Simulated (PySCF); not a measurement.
# C₇H₆BN: a tour of settings, part 2 of 2

PySCF 2.14.0. Atoms count from 0.

## Step 4: NMR shieldings: revPBE/def2-SVP

What the job is given:

```
{"job": {"kind": "nmr", "xc": "revPBE", "basis": "def2-SVP", "pop": true}, "charge": 0, "multiplicity": 1}
N      0.152808     4.037953    -0.285088
C      0.111463     2.892354    -0.203159
B      0.053420     1.367874    -0.096867
C     -1.323537     0.717124    -0.091339
C     -1.628145    -0.610011    -0.005942
C     -0.750694    -1.711407     0.097889
C      0.615459    -1.761688     0.141093
C      1.576007    -0.727663     0.095892
C      1.375883     0.618168    -0.005009
H     -2.186037     1.373691    -0.163005
H     -2.678693    -0.886687    -0.016272
H     -1.249008    -2.673208     0.153230
H      1.037574    -2.757430     0.224508
H      2.601972    -1.080664     0.151255
H      2.287113     1.209584    -0.019099
```

Method: GIAO revPBE/def2-SVP NMR shielding, non-relativistic, gas phase.

Output:

```text
coarse grid: 13472 points
cycle   1  E = -349.4575242957  dE =  1.008e+00  |g| = 4.851e-01  |ddm| = 4.886e+00
cycle   2  E = -349.3357828247  dE =  1.217e-01  |g| = 8.263e-01  |ddm| = 1.625e+00
cycle   3  E = -349.5042006522  dE = -1.684e-01  |g| = 3.251e-01  |ddm| = 1.082e+00
cycle   4  E = -349.5298622767  dE = -2.566e-02  |g| = 7.932e-02  |ddm| = 3.008e-01
cycle   5  E = -349.5305888123  dE = -7.265e-04  |g| = 5.409e-02  |ddm| = 1.114e-01
cycle   6  E = -349.5313846521  dE = -7.958e-04  |g| = 1.385e-02  |ddm| = 6.963e-02
cycle   7  E = -349.5314462213  dE = -6.157e-05  |g| = 3.032e-03  |ddm| = 2.248e-02
cycle   8  E = -349.5314494785  dE = -3.257e-06  |g| = 4.320e-04  |ddm| = 4.979e-03
final grid: 132888 points
cycle   9  E = -349.5856305299  dE = -3.594e-05  |g| = 1.039e-02  |ddm| = 6.287e-02
cycle  10  E = -349.5856043651  dE =  2.616e-05  |g| = 1.434e-02  |ddm| = 2.899e-02
cycle  11  E = -349.5856579422  dE = -5.358e-05  |g| = 3.854e-03  |ddm| = 1.753e-02
cycle  12  E = -349.5856615409  dE = -3.599e-06  |g| = 1.481e-03  |ddm| = 4.536e-03
cycle  13  E = -349.5856620775  dE = -5.366e-07  |g| = 2.295e-04  |ddm| = 1.321e-03
cycle  14  E = -349.5856620897  dE = -1.222e-08  |g| = 1.443e-04  |ddm| = 4.465e-04
cycle  15  E = -349.5856620960  dE = -6.216e-09  |g| = 2.137e-05  |ddm| = 1.602e-04
cycle  16  E = -349.5856620961  dE = -1.044e-10  |g| = 9.385e-06  |ddm| = 3.038e-05
converged SCF energy = -349.5856620961

GIAO shielding tensors (ppm)
atom      isotropic    diamagn.    paramagn.     s11        s22        s33       span
  0 N      -57.700     327.211    -384.911   -225.237   -171.979    224.115    449.352
  1 C       71.612     264.507    -192.895    -36.746    -26.535    278.118    314.864
  2 B       78.006     208.430    -130.425     25.775     73.549    134.694    108.919
  3 C       40.348     253.143    -212.795    -87.939     25.300    183.684    271.623
  4 C       49.088     252.519    -203.431    -57.647     35.985    168.925    226.571
  5 C       59.028     251.882    -192.854    -38.537     46.706    168.914    207.451
  6 C       59.030     251.887    -192.857    -38.549     46.752    168.887    207.435
  7 C       49.057     252.515    -203.458    -57.692     35.921    168.941    226.634
  8 C       40.409     253.132    -212.723    -87.869     25.349    183.748    271.616
  9 H       23.250      30.286      -7.036     19.075     21.448     29.227     10.152
 10 H       23.601      29.644      -6.043     19.967     22.521     28.314      8.348
 11 H       24.174      29.523      -5.349     20.409     23.476     28.637      8.228
 12 H       24.172      29.522      -5.350     20.408     23.474     28.634      8.226
 13 H       23.600      29.640      -6.039     19.965     22.519     28.316      8.351
 14 H       23.252      30.273      -7.020     19.085     21.449     29.223     10.138
```

Run time: 26 s. Hardware: 1 thread of Arm Neoverse V2, shared host; peak memory 0.68 GiB.

Key values: δ C3 151.5, C4 142.9, C5 132.9, C1 120.3, H9 8.57, H10 8.22 ppm (means over like atoms).

## Step 5: Shielding tensors: PBE0/pcSseg-1

Settings changed since step 4:

```diff
@@ -1,2 +1,2 @@
-{"job": {"kind": "nmr", "xc": "revPBE", "basis": "def2-SVP", "pop": true}, "charge": 0, "multiplicity": 1}
+{"job": {"kind": "nmr", "xc": "PBE0", "basis": "pcSseg-1", "pop": false, "gauge": [10, 10, 10], "scf": {"max_cycle": 52}}, "charge": 0, "multiplicity": 1}
 N      0.152808     4.037953    -0.285088
```

Level: common gauge origin PBE0/pcSseg-1 NMR shielding, non-relativistic, gas phase.

Output:

```text
final grid: 132888 points
cycle   1  E = -349.4194630111  dE =  1.362e+00  |g| = 3.881e-01  |ddm| = 3.828e+00
cycle   2  E = -349.3750313988  dE =  4.443e-02  |g| = 6.098e-01  |ddm| = 9.328e-01
cycle   3  E = -349.4607758601  dE = -8.574e-02  |g| = 1.407e-01  |ddm| = 4.813e-01
cycle   4  E = -349.4646716149  dE = -3.896e-03  |g| = 5.736e-02  |ddm| = 1.337e-01
cycle   5  E = -349.4652886896  dE = -6.171e-04  |g| = 2.660e-02  |ddm| = 5.877e-02
cycle   6  E = -349.4654873288  dE = -1.986e-04  |g| = 4.135e-03  |ddm| = 2.799e-02
cycle   7  E = -349.4654925204  dE = -5.192e-06  |g| = 1.036e-03  |ddm| = 5.648e-03
cycle   8  E = -349.4654928079  dE = -2.875e-07  |g| = 1.312e-04  |ddm| = 1.097e-03
cycle   9  E = -349.4654928141  dE = -6.213e-09  |g| = 5.692e-05  |ddm| = 1.950e-04
cycle  10  E = -349.4654928150  dE = -9.001e-10  |g| = 2.039e-05  |ddm| = 6.725e-05
converged SCF energy = -349.4654928150

GIAO shielding tensors (ppm)
atom      isotropic    diamagn.    paramagn.     s11        s22        s33       span
  0 N       70.566     840.856    -770.291   -176.915     -7.599    396.211    573.125
  1 C       90.728     456.445    -365.717    -45.549     17.961    299.771    345.320
  2 B      147.485     563.699    -416.214     34.467    196.656    211.331    176.864
  3 C       41.897     324.463    -282.566   -186.365    110.871    201.184    387.549
  4 C     -108.093    -184.478      76.385   -317.746    -76.462     69.929    387.675
  5 C     -126.968    -209.424      82.457   -363.363    -82.172     64.632    427.995
  6 C       -0.160     185.362    -185.523   -242.982     61.365    181.137    424.119
  7 C      135.480     666.299    -530.818   -134.772    224.532    316.681    451.453
  8 C      186.626     941.003    -754.377    -80.337    300.455    339.758    420.095
  9 H      -31.075    -312.524     281.448   -237.376    -55.555    199.705    437.081
 10 H     -183.776   -1113.863     930.087   -381.541   -259.019     89.232    470.773
 11 H     -197.162   -1182.421     985.259   -397.869   -273.856     80.239    478.108
 12 H      -59.530    -449.385     389.855   -276.019    -92.903    190.332    466.351
 13 H      116.408     548.144    -431.736   -106.402    128.451    327.175    433.577
 14 H      225.255    1153.015    -927.760      6.076    283.843    385.846    379.770
```

Wall time 15 s (1 thread of Arm Neoverse V2, shared host); peak memory 0.84 GiB.

A normal end doesn't make this result sound: a common gauge origin replaces GIAOs, so the shieldings depend on where the origin lies. Its shieldings differ from those of step 3 (B3LYP/pcSseg-1) by up to 221 ppm (H11).

## Step 6: NMR shieldings: PBE0/STO-3G

Settings changed since step 5:

```diff
@@ -1,2 +1,2 @@
-{"job": {"kind": "nmr", "xc": "PBE0", "basis": "pcSseg-1", "pop": false, "gauge": [10, 10, 10], "scf": {"max_cycle": 52}}, "charge": 0, "multiplicity": 1}
+{"job": {"kind": "nmr", "xc": "PBE0", "basis": "STO-3G", "pop": false}, "charge": 0, "multiplicity": 1}
 N      0.152808     4.037953    -0.285088
```

Method: GIAO PBE0/STO-3G NMR shielding, non-relativistic, gas phase.

Output:

```text
coarse grid: 13472 points
cycle   1  E = -345.1817822372  dE =  1.630e+00  |g| = 4.013e-01  |ddm| = 5.655e+00
cycle   2  E = -345.0515468131  dE =  1.302e-01  |g| = 8.127e-01  |ddm| = 1.308e+00
cycle   3  E = -345.2355691300  dE = -1.840e-01  |g| = 7.753e-02  |ddm| = 8.250e-01
cycle   4  E = -345.2364922542  dE = -9.231e-04  |g| = 5.994e-02  |ddm| = 1.688e-01
cycle   5  E = -345.2376892771  dE = -1.197e-03  |g| = 4.775e-03  |ddm| = 7.643e-02
cycle   6  E = -345.2376971284  dE = -7.851e-06  |g| = 9.549e-04  |ddm| = 8.588e-03
final grid: 132888 points
cycle   7  E = -345.2112951659  dE = -1.134e-05  |g| = 2.850e-03  |ddm| = 1.428e-02
cycle   8  E = -345.2112919175  dE =  3.248e-06  |g| = 4.694e-03  |ddm| = 7.894e-03
cycle   9  E = -345.2112973798  dE = -5.462e-06  |g| = 1.117e-03  |ddm| = 5.061e-03
cycle  10  E = -345.2112977118  dE = -3.321e-07  |g| = 2.263e-04  |ddm| = 1.326e-03
cycle  11  E = -345.2112977274  dE = -1.559e-08  |g| = 7.308e-05  |ddm| = 3.754e-04
cycle  12  E = -345.2112977295  dE = -2.096e-09  |g| = 2.109e-05  |ddm| = 1.373e-04
cycle  13  E = -345.2112977297  dE = -1.661e-10  |g| = 4.197e-06  |ddm| = 3.092e-05
converged SCF energy = -345.2112977297

GIAO shielding tensors (ppm)
atom      isotropic    diamagn.    paramagn.     s11        s22        s33       span
  0 N       26.415     320.969    -294.554   -103.068    -69.764    252.078    355.147
  1 C      130.084     264.847    -134.763     50.246     51.232    288.774    238.528
  2 B       94.622     197.252    -102.630     44.061     84.724    155.081    111.021
  3 C      100.566     250.857    -150.291     -9.076     81.249    229.525    238.601
  4 C      111.455     250.213    -138.759     20.324     99.202    214.838    194.514
  5 C      118.332     249.232    -130.900     37.152    101.614    216.230    179.078
  6 C      118.330     249.238    -130.908     37.139    101.644    216.208    179.069
  7 C      111.433     250.202    -138.769     20.298     99.154    214.846    194.548
  8 C      100.594     250.856    -150.261     -9.035     81.277    229.541    238.575
  9 H       23.925      30.586      -6.661     21.174     21.325     29.278      8.104
 10 H       24.527      30.053      -5.526     20.579     24.918     28.083      7.504
 11 H       24.916      29.794      -4.878     20.523     26.037     28.188      7.666
 12 H       24.914      29.792      -4.877     20.522     26.036     28.186      7.664
 13 H       24.527      30.050      -5.523     20.578     24.918     28.085      7.507
 14 H       23.929      30.573      -6.644     21.178     21.333     29.276      8.097
```

Wall time 4.5 s (1 thread of Arm Neoverse V2, shared host); peak memory 0.41 GiB.

Key values: δ C3 135.6, C4 124.7, C5 117.8, C1 106.1, H9 9.09, H10 8.49 ppm (means over like atoms).

## Step 7: Side by side: NMR shifts

Shifts (ppm) of some atoms, chosen among heavy atoms and hydrogens apart, means over like atoms, with basis size and wall time:

| run | C3 | C4 | C5 | C1 | H9 | H11 | N0 | functions | time |
| --- | --- | --- | --- | --- | --- | --- | --- | --- | --- |
| B3LYP/pcSseg-1 | 165.2 | 157.8 | 145.7 | 133.4 | 8.56 | 7.76 | 364.6 | 183 | 23 s |
| revPBE/def2-SVP | 151.5 | 142.9 | 132.9 | 120.3 | 8.57 | 7.65 | 326.0 | 156 | 26 s |
| PBE0/STO-3G | 135.6 | 124.7 | 117.8 | 106.1 | 9.09 | 8.10 | 270.0 | 51 | 4.5 s |

## Step 8: Outcome

This closing draws on all 2 parts.

| quantity | value |
| --- | --- |
| largest coupling of the table (PBE0/3-21G) | ¹J(C,H) C5–H11, 116.6 Hz (mean over like pairs) |
| ¹³C shifts against TMS (B3LYP/pcSseg-1, means over atoms taken as alike) | 165.2, 157.8, 145.7, 133.4 ppm |
| ¹H shifts against TMS (B3LYP/pcSseg-1, means over atoms taken as alike) | 8.56, 8.41, 7.76 ppm |
| ¹⁵N shifts against NH3 (B3LYP/pcSseg-1) | 364.6 ppm |
| ¹¹B shifts against BF3·OEt2 (B3LYP/pcSseg-1) | 31.2 ppm |
| range of the shift of N0 (minimal bases aside) | 326.0 to 364.6 ppm |
| property runs in this session | 5, of which 0 failed and 2 gave unsound results |

**Reading.** Single values in the summary come from the first sound run of each kind (PBE0/3-21G; B3LYP/pcSseg-1), which need not be the best level. The basis of PBE0/3-21G has no polarisation functions, so its couplings are far from converged. Of the pairs tabulated at PBE0/3-21G, C5–H11 (mean over like pairs) couples most strongly (116.6 Hz; Fermi contact 115.6 Hz). At B3LYP/pcSseg-1: The widest tensor belongs to N0: span 509 ppm, with a paramagnetic part of -438 ppm. NICS(1)zz of -19 ppm above the planar ring from B2 marks a diatropic (aromatic) ring current. Leaving out the minimal-basis runs, which are unusable for shieldings: Among the atoms with a shift in every run: In ppm, N0 moves most: its shift spreads over 38.6 ppm, from 326.0 (revPBE/def2-SVP) to 364.6 (B3LYP/pcSseg-1). Couplings from bases without tight functions are rough.
